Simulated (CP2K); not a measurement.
# C2H9FSi2 (SMILES FCC[SiH2][SiH3]): MNDOD

What is the vertical singlet–triplet gap of C2H9FSi2 at MNDOD? 

The calculation is run with CP2K 2026.2.

2 further runs of the same task are left out: 1 that didn't finish, 1 set aside as unsound or not needed.

## (1) The structure to begin with

C2H9FSi2: 14 atoms, total charge 0, spin state singlet. As SMILES, `FCC[SiH2][SiH3]`. The shape is that of a GFN2-xTB optimisation. This is one conformer, not always the lowest.

Bond lengths: F1–C2 1.379 Å, C2–C3 1.511 Å, C3–Si4 1.908 Å, Si4–Si5 2.314 Å, C2–H6 1.096 Å, C2–H7 1.095 Å, C3–H8 1.091 Å, C3–H9 1.091 Å, Si4–H10 1.470 Å, Si4–H11 1.472 Å, Si5–H12 1.465 Å, Si5–H13 1.467 Å, Si5–H14 1.464 Å. Some angles: F1–C2–C3 111.0°, C2–C3–Si4 112.1°, C3–Si4–Si5 111.3°, F1–C2–H6 106.0°, F1–C2–H7 106.1°, C3–C2–H6 112.0°, C3–C2–H7 111.7°, C2–C3–H8 108.6°, C2–C3–H9 108.6°, Si4–C3–H8 110.5°.

## (2) Energy and gradient at MNDOD

The input, run.inp:

```
&GLOBAL
   PROJECT run
   RUN_TYPE ENERGY_FORCE
   PRINT_LEVEL MEDIUM
&END GLOBAL

&FORCE_EVAL
   METHOD Quickstep
   &DFT
      ! Quickstep
      &QS
         METHOD MNDOD
         EPS_DEFAULT 1.0E-10
         &SE
            &COULOMB
               CUTOFF [angstrom] 50
               RC_RANGE [angstrom] 0
            &END COULOMB
            &EXCHANGE
               CUTOFF [angstrom] 50
               RC_RANGE [angstrom] 0
            &END EXCHANGE
         &END SE
      &END QS
      ! no periodic images
      &POISSON
         PERIODIC NONE
         POISSON_SOLVER ANALYTIC
      &END POISSON
      ! SCF settings
      &SCF
         SCF_GUESS ATOMIC
         EPS_SCF 1.0E-07
         MAX_SCF 80
         ADDED_MOS 2
         &DIAGONALIZATION
            ALGORITHM STANDARD
         &END DIAGONALIZATION
         &MIXING
            METHOD DIRECT_P_MIXING
            ALPHA 0.4
         &END MIXING
      &END SCF
      &PRINT
         &MOMENTS
            PERIODIC F
            REFERENCE COM
            MAX_MOMENT 1
         &END MOMENTS
         &MO ON
            ENERGIES T
            OCCUPATION_NUMBERS T
            NDIGITS 6
            &EACH
               QS_SCF 0
            &END EACH
            ADD_LAST NUMERIC
         &END MO
         &HIRSHFELD OFF
         &END HIRSHFELD
      &END PRINT
   &END DFT
   &SUBSYS
      ! vacuum box
      &CELL
         ABC 15.2 14.5 14.4
         PERIODIC NONE
      &END CELL
      &COORD
         UNIT bohr
         F     -3.3039594     4.3360711     2.1270568
         C     -1.5972343     2.3727023     1.9619704
         C     -2.5060981     0.3783610     0.1318084
         Si    -0.1504411    -2.3309583    -0.2018228
         Si     3.6279718    -0.9531401    -1.9207365
         H      0.1922985     3.2208114     1.3579005
         H     -1.3988698     1.6205157     3.8791164
         H     -4.3312523    -0.3265069     0.7807592
         H     -2.8339089     1.2657197    -1.7004701
         H     -1.4395745    -4.2445138    -1.7472786
         H      0.1249487    -3.4577453     2.3255726
         H      3.3005579     0.2240081    -4.4057453
         H      4.8984725     0.9312759    -0.3330075
         H      5.4170889    -3.0365820    -2.2551236
      &END COORD
      &TOPOLOGY
         &CENTER_COORDINATES
         &END CENTER_COORDINATES
      &END TOPOLOGY
   &END SUBSYS
   ! extra output
   &PRINT
      &FORCES ON
      &END FORCES
   &END PRINT
&END FORCE_EVAL
```

Started as:

```console
$ OMP_NUM_THREADS=1 cp2k.psmp run.inp > run.out
```

What it wrote:

```text
CP2K| version string:                                       CP2K version 2026.2
[...]
 GLOBAL| Method name                                                        CP2K
[...]
 GLOBAL| Run type                                                   ENERGY_FORCE
[...]
                             - Atoms:                                         14
[...]
                             - Spherical basis functions:                     39
[...]
 Number of electrons:                                                         32
[...]
     1 P_Mix/Diag. 0.40E+00    0.0     0.77375731       -30.1098777590 -3.01E+01
[...]
    23 DIIS/Diag.  0.36E-07    0.0     0.00000004       -38.0518894401  4.26E-14
  *** SCF run converged in    23 steps ***
  Core-core repulsion energy [eV]:                           2287.48084329797530
  Core Hamiltonian energy [eV]:                             -1622.16796624405538
  Two-electron integral energy [eV]:                        -3401.51489415140895
  Electronic energy [eV]:                                   -3322.92541331975963
  Total energy [eV]:                                        -1035.44457002178433
  Atomic reference energy [eV]:                              1033.83994082972845
  Heat of formation [kcal/mol]:                               -37.00363116765728
[...]
 SE_DIPOLE| Moment [Debye]         -0.62533387       0.95289437       0.14087395
 SE_DIPOLE| Derivative [a.u.]       0.00000000       0.00000000       0.00000000
 ENERGY| Total FORCE_EVAL ( QS ) energy [hartree]            -38.051889440099330
 FORCES| Atomic forces [hartree/bohr]
 FORCES|   Atom     x               y               z               |f|
 FORCES|      1  8.98575171E-03 -8.81290369E-03  3.83163556E-04   1.25919744E-02
 FORCES|      2 -2.97560804E-02  4.80581481E-02  1.22834161E-02   5.78436879E-02
 FORCES|      3  1.89307958E-02 -2.07321830E-02 -9.53647671E-03   2.96503428E-02
 FORCES|      4 -7.67096554E-03 -1.39486835E-02  2.92029612E-03   1.61844868E-02
 FORCES|      5  1.30216206E-02  1.67530347E-03 -5.19646438E-03   1.41199322E-02
 FORCES|      6  2.36641547E-02  5.47371557E-03 -4.52728893E-03   2.47072889E-02
 FORCES|      7  7.68466305E-03 -1.09991216E-02  2.08395979E-02   2.47855515E-02
 FORCES|      8 -1.94102806E-02 -1.45190558E-02  4.84829403E-03   2.47197882E-02
 FORCES|      9 -3.93276121E-03  5.66985472E-03 -2.43492851E-02   2.53081320E-02
 FORCES|     10  1.42532871E-02  1.16419770E-02  5.55803103E-03   1.92245554E-02
 FORCES|     11  5.26174200E-03  7.74548568E-03 -1.69314356E-02   1.93481779E-02
 FORCES|     12 -4.08925613E-03 -8.33810235E-03  1.60596756E-02   1.85515268E-02
 FORCES|     13 -1.26309009E-02 -1.24631167E-02 -6.20052119E-03   1.87966858E-02
[...]
```

Run time: 0.28 s. Hardware: 1 thread of Arm Neoverse V1, shared host.

## (3) The triplet, same level

The input, job.inp:

```
&FORCE_EVAL
  METHOD Quickstep
  &DFT
    MULTIPLICITY 3
    UNRESTRICTED_KOHN_SHAM T
    &QS
      METHOD MNDOD
      EPS_DEFAULT 1.0E-10
      &SE
        &COULOMB
          CUTOFF [angstrom] 50
          RC_RANGE [angstrom] 0
        &END COULOMB
        &EXCHANGE
          CUTOFF [angstrom] 50
          RC_RANGE [angstrom] 0
        &END EXCHANGE
      &END SE
    &END QS
    &POISSON
      PERIODIC NONE
      POISSON_SOLVER ANALYTIC
    &END POISSON
    &SCF
      SCF_GUESS ATOMIC
      EPS_SCF 1.0E-07
      MAX_SCF 40
      &OT
        MINIMIZER DIIS
        PRECONDITIONER FULL_SINGLE_INVERSE
      &END OT
      &OUTER_SCF
        EPS_SCF 1.0E-07
        MAX_SCF 10
      &END OUTER_SCF
    &END SCF
    ! extra output
    &PRINT
      &MOMENTS
        PERIODIC F
        REFERENCE COM
        MAX_MOMENT 1
      &END MOMENTS
      &MO_CUBES
        NLUMO 5
        NHOMO -1
        WRITE_CUBE F
      &END MO_CUBES
      &HIRSHFELD OFF
      &END HIRSHFELD
    &END PRINT
  &END DFT
  ! atoms, cell and kinds
  &SUBSYS
    ! vacuum box
    &CELL
      ABC 15.2 14.5 14.4
      PERIODIC NONE
    &END CELL
    &COORD
      UNIT bohr
      F     -3.3039594     4.3360711     2.1270568
      C     -1.5972343     2.3727023     1.9619704
      C     -2.5060981     0.3783610     0.1318084
      Si    -0.1504411    -2.3309583    -0.2018228
      Si     3.6279718    -0.9531401    -1.9207365
      H      0.1922985     3.2208114     1.3579005
      H     -1.3988698     1.6205157     3.8791164
      H     -4.3312523    -0.3265069     0.7807592
      H     -2.8339089     1.2657197    -1.7004701
      H     -1.4395745    -4.2445138    -1.7472786
      H      0.1249487    -3.4577453     2.3255726
      H      3.3005579     0.2240081    -4.4057453
      H      4.8984725     0.9312759    -0.3330075
      H      5.4170889    -3.0365820    -2.2551236
    &END COORD
    &TOPOLOGY
      &CENTER_COORDINATES
      &END CENTER_COORDINATES
    &END TOPOLOGY
  &END SUBSYS
  &PRINT
    &FORCES ON
    &END FORCES
  &END PRINT
&END FORCE_EVAL

&GLOBAL
  PROJECT job
  RUN_TYPE ENERGY_FORCE
  PRINT_LEVEL MEDIUM
&END GLOBAL
```

Started as:

```console
$ OMP_NUM_THREADS=1 cp2k.psmp -i job.inp > job.out 2>&1
```

What it wrote (excerpt; [...] marks lines left out):

```text
CP2K| version string:                                       CP2K version 2026.2
[...]
 GLOBAL| Method name                                                        CP2K
[...]
 GLOBAL| Run type                                                   ENERGY_FORCE
[...]
                             - Atoms:                                         14
[...]
                             - Spherical basis functions:                     39
[...]
 Number of electrons:                                                         17
[...]
     1 OT DIIS     0.80E-01    0.0     0.14257646       -30.6189394924 -3.06E+01
[...]
    10 OT DIIS     0.80E-01    0.0     0.00000008       -37.8787398461 -1.35E-11
  *** SCF run converged in    10 steps ***
  Core-core repulsion energy [eV]:                           2287.48084329797530
  Core Hamiltonian energy [eV]:                             -1619.10949915460310
  Two-electron integral energy [eV]:                        -3398.20854819812075
  Electronic energy [eV]:                                   -3318.21377325366302
  Total energy [eV]:                                        -1030.73292995568795
  Atomic reference energy [eV]:                              1033.83994082972845
  Heat of formation [kcal/mol]:                                71.64937855180766
[...]
 SE_DIPOLE| Moment [Debye]         -0.45352825       1.00242231       0.09000773
 SE_DIPOLE| Derivative [a.u.]       0.00000000       0.00000000       0.00000000
 *** WARNING in qs_scf_post_se.F:140 :: Printing of MO cube files not ***
 *** implemented for Semi-Empirical method.                           ***
 ENERGY| Total FORCE_EVAL ( QS ) energy [hartree]            -37.878739846134302
[...]
```

Wall time 2.3 s (1 thread of Arm Neoverse V1, shared host).

## (4) Outcome

At MNDOD:

```
                                          quantity           value
                             singlet: total energy    -38.05189 Eh
                            singlet: dipole moment          1.15 D
                              singlet: HOMO energy       -11.74 eV
                              singlet: LUMO energy         0.20 eV
                            singlet: HOMO–LUMO gap        11.94 eV
singlet: heat of formation at this unrelaxed shape  -37.0 kcal/mol
                 singlet: largest force on an atom      2.974 eV/Å
                             triplet: total energy    -37.87874 Eh
                            triplet: dipole moment          1.10 D
triplet: heat of formation at this unrelaxed shape   71.6 kcal/mol
                 triplet: largest force on an atom      6.385 eV/Å
  vertical energy of the triplet above the singlet        4.712 eV
```

In words: At this shape the triplet lies 4.71 eV (455 kJ/mol) above the singlet. The largest force (singlet) is 2.97 eV/Å: the shape isn't a stationary point for this species at this level.
